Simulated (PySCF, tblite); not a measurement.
# C4H14GeOSi: geometry, infrared bands and NMR shifts

Wanted: the infrared bands and NMR shifts of C4H14GeOSi (`CC[Si](C)(C)[O][GeH3]`), by calculation.

The runs use tblite 0.8.0 and PySCF 2.14.0, with density-fitted response routines of our own; the level of theory stands in each step. All values are computed, except where a source is named. Atoms count from 0, in the outputs and in this text.

## Step 1: The molecule as given

21 atoms, charge 0, multiplicity 1; geometry from: force field or distance geometry start.

Bonds of the start (Å): C0–C1 1.49, C1–Si2 1.84, Si2–C3 1.87, Si2–C4 1.88, Si2–O5 1.73, O5–Ge6 1.80, C0–H7 1.11, C0–H8 1.10, C0–H9 1.12, C1–H10 1.11, C1–H11 1.12, C3–H12 1.09, C3–H13 1.11, C3–H14 1.13, C4–H15 1.10, C4–H16 1.11, C4–H17 1.11, Ge6–H18 1.56, Ge6–H19 1.53, Ge6–H20 1.56.

## Step 2: Relaxing the molecule with GFN2-xTB

What the job is given:

```
{"job": {"kind": "relax", "xc": "GFN2-xTB", "basis": "xTB"}, "charge": 0, "multiplicity": 1}
C     -1.945700    -1.514000     0.335000
C     -0.478800    -1.282800     0.393100
Si    -0.040900     0.433800    -0.116100
C     -1.524000     1.503800    -0.499600
C      0.941900     1.353900     1.190200
O      1.012000     0.285600    -1.475600
Ge     2.485800    -0.506000    -0.808900
H     -2.314900    -1.574000     1.377900
H     -2.260300    -2.357200    -0.291600
H     -2.394600    -0.589700    -0.121000
H     -0.147300    -1.526600     1.422200
H     -0.002200    -2.057700    -0.257300
H     -2.202300     1.099700    -1.248000
H     -1.110500     2.469900    -0.864700
H     -2.047000     1.755400     0.469100
H      1.311600     0.675100     1.974100
H      0.286700     2.129300     1.646500
H      1.754700     1.886100     0.656400
H      2.007500    -1.761300    -0.010100
H      3.530600    -0.841000    -1.880600
H      3.128800     0.434700     0.263300
```

Command:

```bash
> OMP_NUM_THREADS=1 python probes_run.py task.json out
```

One launch serves the whole session: the jobs run in the order shown.

The program printed:

```text
step      E/eV     max force
  0    -637.45052    2.463
  1    -637.75545    0.882
  2    -637.86606    0.686
  3    -637.95505    0.809
  4    -638.03327    0.540
  5    -638.07939    0.592
  6    -638.12688    0.576
  7    -638.17472    0.644
  8    -638.23486    0.751
  9    -638.28090    0.493
 10    -638.30822    0.379
 11    -638.33017    0.333
 12    -638.35614    0.449
 13    -638.38623    0.575
 14    -638.41639    0.498
 15    -638.43681    0.269
 16    -638.44869    0.242
 17    -638.45999    0.296
 18    -638.47216    0.312
 19    -638.48277    0.254
 20    -638.49078    0.201
 21    -638.49754    0.177
 22    -638.50495    0.247
 23    -638.51507    0.299
 24    -638.52806    0.334
 25    -638.54212    0.276
 26    -638.55538    0.278
 27    -638.56855    0.303
 28    -638.58259    0.295
 29    -638.59525    0.294
 30    -638.60552    0.191
 31    -638.61377    0.222
 32    -638.62058    0.262
 33    -638.62764    0.263
 34    -638.63584    0.183
 35    -638.64556    0.295
 36    -638.65686    0.379
 37    -638.66424    0.250
 38    -638.67249    0.296
 39    -638.67903    0.176
 40    -638.68588    0.148
 41    -638.69042    0.194
 42    -638.69713    0.197
 43    -638.70296    0.180
 44    -638.70904    0.183
 45    -638.71454    0.195
 46    -638.71833    0.134
 47    -638.72025    0.199
 48    -638.72326    0.107
 49    -638.72750    0.109
 50    -638.73231    0.174
 51    -638.73759    0.192
 52    -638.74240    0.159
 53    -638.74635    0.113
 54    -638.74961    0.127
 55    -638.75267    0.147
 56    -638.75557    0.111
 57    -638.75787    0.168
 58    -638.75982    0.180
 59    -638.76196    0.110
 60    -638.76395    0.081
 61    -638.76512    0.080
 62    -638.76676    0.116
 63    -638.76792    0.094
 64    -638.76877    0.056
 65    -638.76930    0.040
 66    -638.76969    0.041
 67    -638.77001    0.038
 68    -638.77028    0.032
 69    -638.77049    0.024
 70    -638.77065    0.028
 71    -638.77082    0.028
 72    -638.77099    0.026
 73    -638.77115    0.031
 74    -638.77131    0.035
 75    -638.77149    0.035
 76    -638.77176    0.034
 77    -638.77214    0.042
 78    -638.77256    0.046
 79    -638.77292    0.045
 80    -638.77324    0.043
 81    -638.77361    0.042
 82    -638.77405    0.044
 83    -638.77442    0.042
 84    -638.77465    0.030
 85    -638.77479    0.024
 86    -638.77494    0.028
 87    -638.77514    0.039
 88    -638.77537    0.037
 89    -638.77562    0.037
 90    -638.77589    0.039
 91    -638.77622    0.046
 92    -638.77661    0.062
 93    -638.77701    0.053
 94    -638.77735    0.036
 95    -638.77763    0.037
 96    -638.77793    0.043
 97    -638.77833    0.053
 98    -638.77895    0.064
 99    -638.77986    0.077
100    -638.78096    0.067
101    -638.78189    0.069
102    -638.78233    0.070
103    -638.78271    0.080
104    -638.78342    0.062
105    -638.78411    0.053
106    -638.78558    0.062
107    -638.78696    0.072
108    -638.78831    0.106
109    -638.78911    0.074
110    -638.79000    0.052
111    -638.79035    0.058
112    -638.79089    0.042
113    -638.79111    0.031
114    -638.79126    0.032
115    -638.79141    0.033
116    -638.79160    0.032
117    -638.79178    0.027
118    -638.79194    0.022
119    -638.79207    0.020
120    -638.79218    0.021
121    -638.79232    0.028
122    -638.79248    0.028
123    -638.79267    0.029
124    -638.79286    0.030
125    -638.79307    0.036
126    -638.79329    0.037
127    -638.79351    0.031
128    -638.79373    0.032
129    -638.79393    0.040
130    -638.79411    0.045
131    -638.79440    0.039
132    -638.79470    0.034
133    -638.79495    0.028
134    -638.79511    0.027
135    -638.79522    0.030
136    -638.79536    0.027
137    -638.79557    0.039
138    -638.79585    0.049
139    -638.79606    0.036
140    -638.79621    0.033
141    -638.79632    0.027
142    -638.79645    0.031
143    -638.79658    0.032
144    -638.79667    0.031
145    -638.79672    0.018
146    -638.79676    0.016
147    -638.79683    0.023
148    -638.79689    0.017
149    -638.79696    0.014
150    -638.79699    0.016
151    -638.79702    0.023
152    -638.79706    0.022
153    -638.79709    0.014
154    -638.79714    0.014
155    -638.79719    0.020
156    -638.79727    0.036
157    -638.79741    0.048
158    -638.79761    0.048
159    -638.79784    0.035
160    -638.79808    0.041
161    -638.79830    0.036
162    -638.79851    0.035
163    -638.79867    0.027
164    -638.79879    0.025
165    -638.79886    0.022
166    -638.79892    0.019
167    -638.79897    0.018
168    -638.79900    0.012
169    -638.79902    0.012
170    -638.79904    0.016
171    -638.79907    0.013
172    -638.79910    0.011
173    -638.79913    0.010
174    -638.79915    0.012
175    -638.79919    0.013
176    -638.79923    0.017
177    -638.79929    0.016
178    -638.79935    0.014
179    -638.79939    0.013
180    -638.79944    0.015
181    -638.79949    0.016
182    -638.79955    0.016
183    -638.79959    0.012
184    -638.79964    0.016
185    -638.79968    0.018
186    -638.79971    0.017
187    -638.79975    0.013
188    -638.79979    0.010
```

Step by step: (not every step is listed)

```csv
step,energy from step 0 (eV),largest force (eV/Å)
0,0.0000,2.4633
1,-0.3049,0.8815
2,-0.4155,0.6863
3,-0.5045,0.8088
4,-0.5828,0.5401
5,-0.6289,0.5918
6,-0.6764,0.5765
7,-0.7242,0.6441
8,-0.7843,0.7509
25,-1.0916,0.2762
42,-1.2466,0.1969
59,-1.3114,0.1096
76,-1.3212,0.0339
93,-1.3265,0.0528
110,-1.3395,0.0524
127,-1.3430,0.0311
144,-1.3461,0.0309
161,-1.3478,0.0359
178,-1.3488,0.0143
183,-1.3491,0.0124
184,-1.3491,0.0162
185,-1.3492,0.0181
186,-1.3492,0.0172
187,-1.3492,0.0134
188,-1.3493,0.0095
```

Close pairs (by a distance rule), those that changed most:

```csv
bond,before (Å),after (Å),change (Å)
Si2–Ge6,2.783,3.179,+0.396
Si2–O5,1.726,1.644,-0.082
O5–Ge6,1.801,1.729,-0.071
C1–Si2,1.843,1.911,+0.067
Ge6–H20,1.565,1.500,-0.064
Ge6–H18,1.563,1.501,-0.062
C3–H14,1.129,1.085,-0.045
Ge6–H19,1.534,1.495,-0.039
```

The end geometry stands in the next job.

## Step 3: Harmonic vibrations with GFN2-xTB

What the job is given:

```
{"job": {"kind": "ir", "xc": "GFN2-xTB", "basis": "xTB"}, "charge": 0, "multiplicity": 1}
C     -2.076127    -1.312475     1.005435
C     -0.781587    -1.347530     0.202081
Si    -0.016822     0.379957    -0.084298
C     -1.177908     1.506369    -1.082548
C      0.489526     1.170418     1.575594
O      1.315221     0.201679    -1.030688
Ge     2.931456    -0.410965    -0.972969
H     -1.903018    -0.891103     1.992338
H     -2.487462    -2.312914     1.129293
H     -2.819373    -0.699688     0.501848
H     -0.061385    -1.990190     0.714028
H     -0.977122    -1.817963    -0.763252
H     -1.490540     1.031549    -2.007228
H     -0.695140     2.443100    -1.341382
H     -2.069367     1.738524    -0.509950
H      1.199972     0.539596     2.104928
H     -0.364649     1.329144     2.225624
H      0.964900     2.134239     1.416034
H      2.888732    -1.844752    -0.532168
H      3.406909    -0.257550    -2.381840
H      3.714865     0.427496    -0.006649
```

The program printed:

```text
mode    cm-1     km/mol
  1      -7.6      0.76
  2      38.2      0.10
  3      51.3      0.17
  4      60.0      0.76
  5      93.5      0.07
  6     102.7      0.05
  7     135.4      1.06
  8     147.8      1.17
  9     165.2      2.73
 10     203.4      5.07
 11     229.3     18.80
 12     253.0      5.25
 13     298.5     19.12
 14     450.5     24.47
 15     574.8     95.00
 16     597.5     96.82
 17     621.7     13.36
 18     707.3      3.56
 19     723.9     46.03
 20     740.0    581.95
 21     750.8     37.88
 22     785.8      2.57
 23     799.3    125.87
 24     808.5     90.68
 25     825.4    165.75
 26     832.0    128.04
 27     844.9    244.27
 28     914.6    425.52
 29     975.6     24.18
 30    1019.4      6.59
 31    1082.4      8.49
 32    1237.9      4.42
 33    1289.0      7.44
 34    1368.2     23.27
 35    1370.2     11.41
 36    1416.5      0.11
 37    1479.5      0.52
 38    1480.8      1.00
 39    1482.4      0.08
 40    1485.4      0.30
 41    1487.3      1.52
 42    1513.3      1.91
 43    1514.2      2.27
 44    1939.2     89.48
 45    2009.3    511.11
 46    2046.7    456.02
 47    2955.7     50.53
 48    2976.0     31.99
 49    3014.6     54.29
 50    3019.9     30.61
 51    3034.5     17.27
 52    3035.9     52.42
 53    3042.1     19.71
 54    3044.9     27.47
 55    3048.7     28.96
 56    3051.3      9.57
 57    3055.8     62.33
```

The strongest bands and the atoms that carry them (share of the mass-weighted mode):

```csv
cm⁻¹,km/mol,atoms
740,582.0,"H19 26 %, H20 26 %, H18 25 %"
799,125.9,"H19 56 %, H18 24 %, H20 16 %"
825,165.8,"H12 28 %, H14 17 %, Si2 13 %, C3 13 %"
832,128.0,"H15 23 %, H16 16 %, Si2 11 %, C4 11 %"
845,244.3,"H17 20 %, H13 19 %, Si2 17 %"
915,425.5,"O5 53 %, Si2 26 %"
2009,511.1,"H20 51 %, H18 47 %"
2047,456.0,H19 82 %
```

## Step 4: NMR shieldings: PBE0/pcSseg-1

Same as in step 3 but for these lines:

```diff
@@ -1,2 +1,2 @@
-{"job": {"kind": "ir", "xc": "GFN2-xTB", "basis": "xTB"}, "charge": 0, "multiplicity": 1}
+{"job": {"kind": "nmr", "xc": "PBE0", "basis": "pcSseg-1"}, "charge": 0, "multiplicity": 1}
 C     -2.076127    -1.312475     1.005435
```

Level: GIAO PBE0/pcSseg-1 NMR shielding, non-relativistic, gas phase.

The program printed:

```text
coarse grid: 74336 points
cycle   1  E = -2601.5284086850  dE = -2.222e-01  |g| = 1.240e+00  |ddm| = 4.056e+00
cycle   2  E = -2601.2139558670  dE =  3.145e-01  |g| = 1.751e+00  |ddm| = 2.059e+00
cycle   3  E = -2601.7126298336  dE = -4.987e-01  |g| = 3.304e-01  |ddm| = 1.598e+00
cycle   4  E = -2601.7320191886  dE = -1.939e-02  |g| = 7.204e-02  |ddm| = 2.746e-01
cycle   5  E = -2601.7328452343  dE = -8.260e-04  |g| = 1.122e-02  |ddm| = 5.931e-02
cycle   6  E = -2601.7328734786  dE = -2.824e-05  |g| = 3.295e-03  |ddm| = 1.553e-02
cycle   7  E = -2601.7328760064  dE = -2.528e-06  |g| = 6.583e-04  |ddm| = 3.938e-03
final grid: 156216 points
cycle   8  E = -2601.7328655741  dE = -1.013e-07  |g| = 8.099e-04  |ddm| = 3.534e-03
cycle   9  E = -2601.7328654851  dE =  8.903e-08  |g| = 1.019e-03  |ddm| = 1.587e-03
cycle  10  E = -2601.7328657407  dE = -2.556e-07  |g| = 8.583e-05  |ddm| = 8.805e-04
cycle  11  E = -2601.7328657420  dE = -1.301e-09  |g| = 2.423e-05  |ddm| = 7.635e-05
cycle  12  E = -2601.7328657421  dE = -1.032e-10  |g| = 4.460e-06  |ddm| = 2.248e-05
converged SCF energy = -2601.7328657421

GIAO shielding tensors (ppm)
atom      isotropic    diamagn.    paramagn.     s11        s22        s33       span
  0 C      177.847     247.668     -69.821    172.640    173.189    187.711     15.071
  1 C      173.302     257.191     -83.890    166.753    173.778    179.374     12.621
  2 Si     332.066     882.224    -550.158    311.975    325.600    358.623     46.648
  3 C      187.090     256.507     -69.417    181.082    184.753    195.434     14.352
  4 C      188.272     257.681     -69.409    183.395    186.582    194.838     11.443
  5 O      318.890     407.251     -88.362    244.560    354.576    357.533    112.973
  6 Ge    1422.741    2756.374   -1333.633   1310.154   1320.120   1637.949    327.795
  7 H       31.037      31.351      -0.314     25.942     30.505     36.665     10.723
  8 H       30.437      28.616       1.821     25.131     27.656     38.524     13.393
  9 H       30.978      31.103      -0.126     25.809     30.436     36.688     10.879
 10 H       30.963      34.858      -3.895     26.131     30.754     36.003      9.871
 11 H       31.051      34.320      -3.269     26.502     30.297     36.354      9.852
 12 H       31.538      32.455      -0.916     27.550     28.839     38.226     10.677
 13 H       31.493      31.638      -0.145     27.288     29.114     38.077     10.789
 14 H       31.868      32.344      -0.476     27.398     29.813     38.393     10.996
 15 H       31.704      33.654      -1.950     27.774     29.601     37.737      9.963
 16 H       31.658      32.756      -1.098     27.121     29.571     38.281     11.161
 17 H       31.554      32.212      -0.658     27.853     28.740     38.067     10.214
 18 H       26.772      29.775      -3.003     19.350     23.855     37.112     17.761
 19 H       26.845      28.700      -1.855     19.544     22.475     38.517     18.973
 20 H       26.770      29.267      -2.498     19.451     23.601     37.257     17.806
```

Wall time 47 s (1 thread of Arm Neoverse V2, shared host); peak memory 0.99 GiB.

The references, computed at this level on geometries of the same kind, shield at (ppm): 1H TMS 31.72, 13C TMS 186.9, 29Si TMS 349.2, 17O H2O 336.1, 73Ge GeMe4 1331. Their shielding less the atom's gives the shift. The references are single molecules in the gas phase, so shifts against H2O, NH3, PH3, H3PO4 or CFCl3 are not on the usual liquid scales and can be off by tens of ppm. Atoms listed in one row are averaged.

```csv
atoms,environment,σ (ppm),δ (ppm)
C1,sp3 CH2 bonded to Si,173.3,13.6
C0,methyl carbon,177.8,9.1
"C3, C4",methyl carbon bonded to Si,187.7,-0.8
"H18, H19, H20",hydrogen on a germanium bonded to O,26.80,4.92
"H7, H8, H9",hydrogen on a methyl carbon,30.82,0.90
"H10, H11",hydrogen on an sp3 CH2 bonded to Si,31.01,0.71
"H12, H13, H14, H15, H16, H17",hydrogen on a methyl carbon bonded to Si,31.64,0.08
Si2,"silicon bonded to 3 C, O",332.1,17.1
O5,"oxygen bonded to Ge, Si",318.9,17.2
Ge6,"germanium bonded to O, 3 H",1423,-92
```

Charges from the same density, by scheme (e):

```csv
atoms,Mulliken,IAO,Hirshfeld,ESP fit
C0,-0.29,-0.41,-0.12,-0.27
C1,-0.59,-0.56,-0.17,-0.05
Si2,1.15,1.27,0.45,1.01
"C3, C4",-0.64,-0.74,-0.22,-0.72
O5,-0.85,-0.86,-0.33,-0.59
Ge6,0.55,0.75,0.40,0.43
```

Mayer bond orders: C0–C1 1.05, C1–Si2 0.89, Si2–C3 0.95, Si2–C4 0.94, Si2–O5 0.93, O5–Ge6 0.79.

Orbitals, density, ELF and potential are computed afterwards from the orbital file.

Frontier orbitals at PBE0/pcSseg-1, with the share of their density that lies nearest to each atom:

```csv
orbital,energy (eV),lies on
HOMO,-7.57,C1 26 %; O5 22 %; Si2 12 %
LUMO,0.51,"H18, H19, H20 about 16 % each; Ge6 16 %; O5 13 %"
```

ELF in a plane through or near 8 of the atoms.

Values, 10 rows by 14 columns:
```
0.00 0.00 0.00 0.00 0.00 0.00 0.00 0.00 0.00 0.00 0.00 0.00 0.00 0.00
0.00 0.00 0.00 0.00 0.00 0.00 0.00 0.03 0.00 0.00 0.00 0.00 0.00 0.00
0.00 0.00 0.00 0.00 0.00 0.00 0.79 0.84 0.27 0.74 0.00 0.00 0.00 0.00
0.00 0.00 0.00 0.00 0.00 0.01 0.11 0.56 0.85 0.98 0.01 0.00 0.00 0.00
0.00 0.00 0.05 0.12 0.26 0.78 0.17 0.17 0.37 0.01 0.32 0.02 0.00 0.00
0.00 0.01 0.18 0.19 0.28 0.77 0.40 0.56 0.68 0.70 0.99 0.41 0.00 0.00
0.00 0.00 0.05 0.27 0.46 0.18 0.03 0.80 0.34 0.44 0.84 0.15 0.00 0.00
0.00 0.00 0.01 0.97 1.00 0.87 0.06 0.98 0.50 0.45 1.00 0.52 0.00 0.00
0.00 0.00 0.00 0.09 0.44 0.03 0.00 0.03 0.01 0.00 0.02 0.00 0.00 0.00
0.00 0.00 0.00 0.00 0.00 0.00 0.00 0.00 0.00 0.00 0.00 0.00 0.00 0.00
```
The map spans 13.0 Å across and 10.7 Å up, centred on the molecule. Atoms in the plane (x, y in Å): C0 (2.4, -1.1), C1 (0.9, -1.2), Si2 (-0.1, 0.4), Ge6 (-3.1, -0.7), H8 (2.9, -2.0), H9 (2.9, -0.3), H10 (0.4, -2.0), H18 (-2.7, -2.1).

log10 of the density (e/Å³) in the same plane.

Ten even steps from '0' (-4.0) to '9' (1.8):
```
0000000000000000000000000000
0000000000000000000000000000
0000000000011222110000000000
0000000000023343332100000000
0000000000134555444310000000
0000000001234555554320000000
0000111122334566665421000000
0001222344455666654321000000
0012344456666776544433200000
0023455666776986545554310000
0123457976766666666765420000
0123457986555567777765421000
0012356666544567777765421000
0012345676434567656765421000
0001234565433455545554310000
0000133444322344333443210000
0000012232211122212221100000
0000001111000000000000000000
0000000000000000000000000000
0000000000000000000000000000
```
The map spans 13.0 Å across and 10.7 Å up, centred on the molecule. Atoms in the plane (x, y in Å): C0 (2.4, -1.1), C1 (0.9, -1.2), Si2 (-0.1, 0.4), Ge6 (-3.1, -0.7), H8 (2.9, -2.0), H9 (2.9, -0.3), H10 (0.4, -2.0), H18 (-2.7, -2.1).

On the surface of density 0.002 e/bohr³ the electrostatic potential runs from -1.12 V near O5 to 1.13 V near H18.

## Step 5: Outcome

| quantity | value |
| --- | --- |
| strongest single infrared mode (GFN2-xTB) | 740 cm⁻¹, 582 km/mol |
| zero-point energy (GFN2-xTB) | 103.3 kcal/mol |
| 13C shifts against TMS (PBE0/pcSseg-1, means over atoms taken as alike) | 13.6, 9.1, -0.8 ppm |
| 1H shifts against TMS (PBE0/pcSseg-1, means over atoms taken as alike) | 4.92, 0.90, 0.71, 0.08 ppm |
| 29Si shifts against TMS (PBE0/pcSseg-1) | 17.1 ppm |
| 17O shifts against H2O (PBE0/pcSseg-1) | 17.2 ppm |
| 73Ge shifts against GeMe4 (PBE0/pcSseg-1) | -92 ppm |
| surface potential, least and greatest | -1.12 V and 1.13 V |

**Reading.** Relaxing lowered the energy by 1.349 eV in 188 steps; the close pair that moved most is Si2–Ge6, from 2.783 to 3.179 Å. The lowest mode is slightly imaginary (8i cm⁻¹), a soft motion within the noise of the Hessian, so the minimum is not strictly shown. The strongest single mode, at 740 cm⁻¹, has its largest shares on H19, H20 and H18 (the list is cut at 3 atoms). GFN2-xTB is a fitted tight-binding method: band positions and strengths are rough. Its intensities can rank the bands wrongly. At PBE0/pcSseg-1: The largest span, 328 ppm, is at Ge6, where the paramagnetic term is -1334 ppm. Spin-orbit coupling is left out, which matters for shieldings and couplings at and beside the heavy atoms.
